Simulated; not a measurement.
# ZrTi2Si3: one candidate structure, part 2 of 2

Aim: relax ZrTi2Si3 from this start, LaAl3Pd2 type (P6/mmm, No. 191), and see where it ends.

DFT PBE, scalar-relativistic, plane waves, PAW.

**4. Relaxing cell and atoms**

Input file input.yaml:

```yaml
crystal:
  lattice:
    - [5.1958292705, 0.0, 0.0]
    - [-2.5979146352, 4.4997201419, 0.0]
    - [0.0, 0.0, 4.216170627]
  atoms:
    - { symbol: Zr, position: [0.0, 0.0, 0.0] }
    - { symbol: Ti, position: [0.3333333333, 0.6666666667, 0.0] }
    - { symbol: Ti, position: [0.6666666667, 0.3333333333, 0.0] }
    - { symbol: Si, position: [0.5, 0.0, 0.5] }
    - { symbol: Si, position: [0.5, 0.5, 0.5] }
    - { symbol: Si, position: [0.0, 0.5, 0.5] }
basis:
  ecutwfc: 420
kpoints:
  mp_grid: { grid: [12, 12, 10] }
hamiltonian:
  xc: pbe
scf:
  occupations: { method: gaussian, width: 0.1 }
output:
  forces: true
  stress: true
  eigenvalues: true
  write_density: true
  write_potential: true
  elf: true
  volumetric_format: npy
relax:
  adjacent_minimum: "off"
  f_tol: 0.01
  max_steps: 80
  cell: { stress_tol: 0.05 }
```

Run with:

```bash
$ dft run input.yaml --threads 1 --pin off --max-ram 2560MiB --backend cpu --events-out ev --progress --plain --runs-dir out
```

What it wrote, shortened:

```text
Warning: RAYON_NUM_THREADS=1 ignored (pool sized by the plan → 1); use --threads N
[...]
Pseudopotentials: kind: paw
Pseudopotential: Zr, paw, valence charge 12, recommended cutoff 420 eV (normal), Zr.paw
Pseudopotential: Ti, paw, valence charge 12, recommended cutoff 420 eV (normal), Ti.paw
Pseudopotential: Si, paw, valence charge 4, recommended cutoff 420 eV (normal), Si.paw
Functional definition: PBE
[...]
Crystal: 6 atoms, lattice volume = 98.573 Å³
Basis set: ecut = 420 eV, 1905 PW (Γ), exchange–correlation on 72×72×60 points (8 copies of the dense FFT grid, shifted against one another)
Bands: 30, of which v1, the nominal top of the filled ones, is band 24 counted from 1 (23 counted from 0)
Symmetry: 24 space group operations
Space group: P6/mmm (ITA 191), of the structure as read, at distance tolerance 4.6e-5 Å
k-points: 114 of 1440
[...]
        0.006430       0.000000       0.000000
        0.000000       0.006430       0.000000
        0.000000       0.000000      -0.021734
  P = ⅓ Tr σ = -0.0030 GPa (-0.030 kbar)
--- Band table (eV; the first three rows and the last of 114) ---
[...]
--- Relaxed structure (2 steps of the walk, 2 accepted, 1 SCFs on fresh bases) ---
  F+E_penalty+E_count = -11093.25107673 eV   max|allowed force component| = 1.166e-17 eV/Å   (the final SCF, on the basis selected at the relaxed cell)
  cell:  # Å, volume = 98.5709 Å³
    - [5.197955920975371, -2.8879409387515263e-11, 0.0]
    - [-2.5989779604626753, 4.501561875330849, 0.0]
    - [0.0, 0.0, 4.212626398287979]
  atoms:
    - { symbol: Zr, position: [-1.6888295538449052e-37, -1.5604569545222967e-36, 0.0] }
    - { symbol: Ti, position: [0.3333333333333333, 0.6666666666666667, 0.0] }
    - { symbol: Ti, position: [0.6666666666666667, 0.33333333333333326, 0.0] }
    - { symbol: Si, position: [0.5, 4.0389678347315804e-28, 0.5] }
    - { symbol: Si, position: [0.5, 0.4999999999999999, 0.5] }
    - { symbol: Si, position: [-2.7755575615628914e-17, 0.5, 0.5] }
```

Wall time 77 s (1 thread of Arm Neoverse V2, shared host); peak memory 0.56 GiB.

Relaxation path:

```csv
step,energy from step 1 (eV/cell),largest force component (eV/Å),pressure (GPa),volume (Å³)
1,0.0000,0.0000,-0.03,98.57
2,-0.0001,0.0000,0.00,98.57
3,-0.0001,0.0000,0.00,98.57
```

Step 1 is the start. Step 3 repeats the geometry before it on a plane-wave basis chosen anew for that cell, so its energy need not be comparable with the rows above.

|  | before | after | change |
| --- | --- | --- | --- |
| a (Å) | 5.196 | 5.198 | 0.0 % |
| b (Å) | 5.196 | 5.198 | 0.0 % |
| c (Å) | 4.216 | 4.213 | -0.1 % |
| volume (Å³/atom) | 16.43 | 16.43 | 0.0 % |
| shortest distance (Å) | 2.587 | 2.586 | 0.0 % |
| space group (0.01 Å) | P6/mmm | P6/mmm | same |

The run keeps the 24 symmetry operations of the start, so it could not have lowered the symmetry.

Density in a lattice plane of the grid's cell (edges 5.20 and 5.20 Å, at 0.000 of the third edge), which holds Zr and Ti.

Ten even steps from '0' (0.19 e/Å³) to '9' (9.98 e/Å³):
```
332100000000000000001333
321000000000000000001233
100000000000000000001122
000000002332000000000000
000000146763100000000000
000001479973000000000000
000003799852000000000000
000013687520000000000000
000012443100000000000000
000001110000000001110000
000000000000000134421000
000000000000002578631000
000000000000025899730000
000000000000037997410000
000000000000136764100000
000000000000023320000000
122110000000000000000000
333210000000000000000012
333310000000000000000123
233210000000000000001233
```
Columns run along the first of these edges and rows up along the second, over one cell in 24 and 20 even steps from the bottom left corner. Atoms in the plane (fractional): Zr at (1.00, 1.00), Ti at (0.33, 0.67), Ti at (0.67, 0.33).

ELF in the same plane.

Ten even steps from '0' (0.00) to '9' (0.80):
```
479853455322224554359973
998533432211112343369998
974233222344312332358999
433332246777521233345676
344323576568622344333333
554225741158522455433334
652247510376313565433345
531257644763124443222234
321257777531233222222123
321235653212321235653212
332122222233213577775212
543222234442136744675213
654333456531367301574225
543333455422585114752245
333333344322686567532344
467654333212577764223333
999985323321344322233247
989996334321111223433589
437995345542222355435897
028974356543334565347982
```
Columns run along the first of these edges and rows up along the second, over one cell in 24 and 20 even steps from the bottom left corner. Atoms in the plane (fractional): Zr at (1.00, 1.00), Ti at (0.33, 0.67), Ti at (0.67, 0.33).

Both are smooth fields of the valence electrons: close to the nuclei they are not physical.

Maxima of ELF outside the ion cores: 0.85 beside Si, off the lines to its neighbours, 1.0 Å from Si; 0.66 on the Si–Si line, 1.0 Å from Si.

**5. Results**

The summary covers parts 1 to 2. Changes of volume or cell count from the first structure of part 1.

Formation energies count from the elements, computed with the same settings in runs not shown here.

```
                          quantity                                                                       value
                              cell  a = 5.198 Å, b = 5.198 Å, c = 4.213 Å, α = 90.00°, β = 90.00°, γ = 120.00°
                       space group                                                            P6/mmm (No. 191)
                            volume                                                               16.43 Å³/atom
                   gap on the mesh                                                                none (metal)
formation energy from the elements                                                              -0.441 eV/atom
```

**Reading.** The space group stayed P6/mmm, and from the first guess the volume went from 15.01 to 16.43 Å³/atom. With -0.44 eV/atom it lies under the elements, which doesn't yet make it stable against other compounds of them.
